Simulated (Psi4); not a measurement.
# PBE/6-31G(d) (spherical functions) run of Si2H6O2 (SMILES O[SiH2][SiH2]O)

What is the vertical singlet–triplet gap of Si2H6O2 at PBE/6-31G* (spherical functions)? 

The results are computed with Psi4 1.11.

2 further runs of the same task are left out: 2 set aside as unsound or not needed.

**1. The system as given**

Si2H6O2: 10 atoms, total charge 0, spin state singlet. SMILES: `O[SiH2][SiH2]O`. The coordinates come from a PBE0-D4/def2-TZVP relaxation. This is one conformer, not always the lowest.

Bond lengths: O1–Si2 1.656 Å, Si2–Si3 2.357 Å, Si3–O4 1.656 Å, O1–H5 0.958 Å, Si2–H6 1.487 Å, Si2–H7 1.494 Å, Si3–H8 1.493 Å, Si3–H9 1.487 Å, O4–H10 0.958 Å. Some angles: O1–Si2–Si3 112.1°, Si2–Si3–O4 112.1°, O1–Si2–H6 105.4°, O1–Si2–H7 111.3°, Si3–Si2–H6 110.5°, Si3–Si2–H7 109.5°, Si2–O1–H5 117.4°, Si2–Si3–H8 109.5°, Si2–Si3–H9 110.5°, O4–Si3–H8 111.3°.

**2. Energy and forces at PBE/6-31G(d) (spherical functions)**

job.py

```python
import psi4

psi4.set_memory(1600000000)
psi4.set_num_threads(1)
psi4.core.set_output_file('output.dat', False)

geom = psi4.geometry("""
0 1
O     -1.023300     1.887700     1.029000
Si     0.114300     0.686000     0.959700
Si    -0.148600    -0.673600    -0.947700
O      0.987200    -1.877000    -1.014900
H     -1.013300     2.545500     0.332800
H     -0.079100    -0.112900     2.199100
H      1.498300     1.246700     0.986300
H     -1.533500    -1.232000    -0.975500
H      0.047500     0.124300    -2.187300
H      0.975700    -2.534100    -0.318000
symmetry c1
no_reorient
no_com
""")

options = {'basis': '6-31G*', 'puream': True, 'e_convergence': 1e-09, 'd_convergence': 1e-08, 'scf_type': 'pk', 'dft_radial_points': 99, 'dft_spherical_points': 590}
psi4.set_options(options)

e_tot, wfn = psi4.gradient('pbe', return_wfn=True)
print('gradient / Eh bohr^-1')
print(e_tot.np.round(6))
print(f'energy = {wfn.energy():.10f} Eh')
```

The run is started by

```bash
$ python job.py
```

output.dat:

```text
[...]
  Running in c1 symmetry.
[...]
  Nuclear repulsion =  221.901739804016700
[...]
  Multiplicity = 1
[...]
  Nalpha       = 25
  Nbeta        = 25
[...]
    Number of basis functions: 76
[...]
   @RKS iter   1:  -732.19990854079617   -1.45788e-01   1.26031e-02 DIIS/ADIIS
[...]
   @RKS iter  11:  -732.57343600510239   -6.36646e-12   6.73207e-09 DIIS
[...]
    Orbital Energies [Eh]
    ---------------------
    Doubly Occupied:
       1A    -65.412829     2A    -65.412805     3A    -18.769164
       4A    -18.769144     5A     -5.059463     6A     -5.059459
       7A     -3.471810     8A     -3.471750     9A     -3.469485
      10A     -3.469466    11A     -3.469152    12A     -3.468741
      13A     -0.917618    14A     -0.917064    15A     -0.523871
      16A     -0.500826    17A     -0.427394    18A     -0.395438
      19A     -0.339240    20A     -0.323387    21A     -0.315782
      22A     -0.304372    23A     -0.273037    24A     -0.267557
      25A     -0.217565
[...]
  @RKS Final Energy:  -732.57343600510239
   => Energetics <=
    Nuclear Repulsion Energy =            221.9017398040166995
    One-Electron Energy =               -1455.6642194673972881
    Two-Electron Energy =                 562.0640570869841213
    DFT Exchange-Correlation Energy =     -60.8750134287059268
    Empirical Dispersion Energy =           0.0000000000000000
    VV10 Nonlocal Energy =                  0.0000000000000000
    Total Energy =                       -732.5734360051023941
[...]
 Multipole Moments:
 ------------------------------------------------------------------------------------
     Multipole            Electronic (a.u.)      Nuclear  (a.u.)        Total (a.u.)
 ------------------------------------------------------------------------------------
 L = 1.  Multiply by 2.5417464519 to convert [e a0] to [Debye]
 Dipole X            :          1.6498163           -1.6504868           -0.0006705
 Dipole Y            :         -0.5601627            0.5606817            0.0005190
 Dipole Z            :         -0.6013767            0.6013109           -0.0000659
 Magnitude           :                                                    0.0008505
[...]
  -Total Gradient:
     Atom            X                  Y                   Z
    ------   -----------------  -----------------  -----------------
       1        0.014871768567    -0.002678403236    -0.014693678738
       2       -0.007759246396     0.009336110736     0.006476848262
       3        0.007785755590    -0.009400703249    -0.006469031441
       4       -0.014914161278     0.002786627013     0.014649982295
       5       -0.000931874590    -0.010364204964     0.012154349409
       6        0.000610332024     0.002478827582    -0.004241349059
       7       -0.006101638831    -0.000914209821    -0.000623024998
       8        0.006102135667     0.000912100386     0.000629984873
       9       -0.000616530563    -0.002475118597     0.004244856028
      10        0.000954579399     0.010319220685    -0.012129451344
[...]
```

On the terminal:

```text
gradient / Eh bohr^-1
[[ 0.014872 -0.002678 -0.014694]
 [-0.007759  0.009336  0.006477]
 [ 0.007786 -0.009401 -0.006469]
 [-0.014914  0.002787  0.01465 ]
 [-0.000932 -0.010364  0.012154]
 [ 0.00061   0.002479 -0.004241]
 [-0.006102 -0.000914 -0.000623]
 [ 0.006102  0.000912  0.00063 ]
 [-0.000617 -0.002475  0.004245]
 [ 0.000955  0.010319 -0.012129]]
energy = -732.5734360051 Eh
```

It took 19 s on 1 thread of AMD EPYC 9R45 (Zen 5), shared host; peak memory 0.78 GiB.

**3. The triplet: a single-point energy at UPBE/6-31G(d) (spherical functions)**

calc.py

```python
import psi4

psi4.set_memory('1600 MB')
psi4.set_num_threads(1)
psi4.core.set_output_file('h6o2si2.out', False)

m = psi4.geometry("""
0 3
O
Si 1 1.656206
Si 2 2.357075 1 112.07203
O 3 1.656119 2 112.05392 1 -179.88044
H 1 0.95786 2 117.43208 3 -63.73373
H 2 1.487198 1 105.40104 5 176.03599
H 2 1.493502 6 107.89894 1 119.01488
H 3 1.493496 4 111.31627 2 -123.031
H 3 1.487181 8 107.89988 4 115.1913
H 4 0.957905 3 117.43246 9 -176.07347
symmetry c1
no_reorient
no_com
""")

psi4.set_options({
    'basis': '6-31G*',
    'reference': 'uks',
    'puream': True,
    'e_convergence': 1e-09,
    'd_convergence': 1e-08,
    'scf_type': 'pk',
    'dft_radial_points': 99,
    'dft_spherical_points': 590,
    'maxiter': 100,
})

e_tot, wfn = psi4.energy('PBE', return_wfn=True)
psi4.oeprop(wfn, 'WIBERG_LOWDIN_INDICES', 'QUADRUPOLE', 'LOWDIN_CHARGES')
print(f'total energy {e_tot:.8f} hartree = {e_tot * 27.211386:.5f} eV')
```

The run is started by

```bash
$ python calc.py
```

h6o2si2.out:

```text
[...]
  Running in c1 symmetry.
[...]
  Nuclear repulsion =  221.901742023086712
[...]
  Multiplicity = 3
[...]
  Nalpha       = 26
  Nbeta        = 24
[...]
    Number of basis functions: 76
[...]
   @UKS iter   1:  -732.03994942172039    1.41712e-02   1.25547e-02 ADIIS/DIIS
[...]
   @UKS iter  14:  -732.41794787474271   -6.82121e-13   9.37955e-09 DIIS
[...]
   @S^2 Observed:                2.001674955E+00
[...]
    Orbital Energies [Eh]
    ---------------------
    Alpha Occupied:
       1A    -65.442256     2A    -65.442230     3A    -18.799985
       4A    -18.799978     5A     -5.085828     6A     -5.085823
       7A     -3.499768     8A     -3.499263     9A     -3.496185
      10A     -3.496175    11A     -3.494784    12A     -3.494773
      13A     -0.945534    14A     -0.944960    15A     -0.550611
      16A     -0.521732    17A     -0.455592    18A     -0.416576
      19A     -0.361256    20A     -0.350677    21A     -0.343559
      22A     -0.334669    23A     -0.294460    24A     -0.293338
      25A     -0.260443    26A     -0.080119
    Alpha Virtual:
[...]
  @UKS Final Energy:  -732.41794787474271
   => Energetics <=
    Nuclear Repulsion Energy =            221.9017420230867117
    One-Electron Energy =               -1454.4328950358135444
    Two-Electron Energy =                 560.8816364101975296
    DFT Exchange-Correlation Energy =     -60.7684312722132987
    Empirical Dispersion Energy =           0.0000000000000000
    VV10 Nonlocal Energy =                  0.0000000000000000
    Total Energy =                       -732.4179478747427083
[...]
 Multipole Moments:
 ------------------------------------------------------------------------------------
     Multipole            Electronic (a.u.)      Nuclear  (a.u.)        Total (a.u.)
 ------------------------------------------------------------------------------------
 L = 1.  Multiply by 2.5417464519 to convert [e a0] to [Debye]
 Dipole X            :         -0.0025031            0.0018082           -0.0006949
 Dipole Y            :         -0.0000350            0.0001109            0.0000758
 Dipole Z            :          0.0003812           -0.0010579           -0.0006767
 Magnitude           :                                                    0.0009729
 L = 2.  Multiply by 1.3450342976 to convert [e a0^2] to [Debye ang]
 Quadrupole XX       :        -54.1889214           24.8466247          -29.3422966
 Quadrupole XY       :         -1.9929652            3.3626754            1.3697102
[...]
```

Standard output:

```text
total energy -732.41794787 hartree = -19930.10749 eV
```

Run time: 26 s. Hardware: 1 thread of AMD EPYC 9R45 (Zen 5), shared host; peak memory 0.78 GiB.

**4. Summary of results**

Level: PBE/6-31G* (spherical functions).

| quantity | value |
| --- | --- |
| singlet: total energy | -732.57344 Eh |
| singlet: dipole moment | 0.00 D |
| singlet: HOMO energy | -5.92 eV |
| singlet: LUMO energy | -1.44 eV |
| singlet: HOMO–LUMO gap | 4.48 eV |
| singlet: largest force on an atom | 1.085 eV/Å |
| triplet: total energy | -732.41795 Eh |
| triplet: dipole moment | 0.00 D |
| triplet: HOMO energy (highest over α and β) | -2.18 eV |
| triplet: ⟨S²⟩ | 2.002 |
| vertical energy of the triplet above the singlet | 4.231 eV |

What this shows: At this shape the triplet lies 4.23 eV (408 kJ/mol) above the singlet. The largest force (singlet) is 1.08 eV/Å: the shape isn't a stationary point for this species at this level.
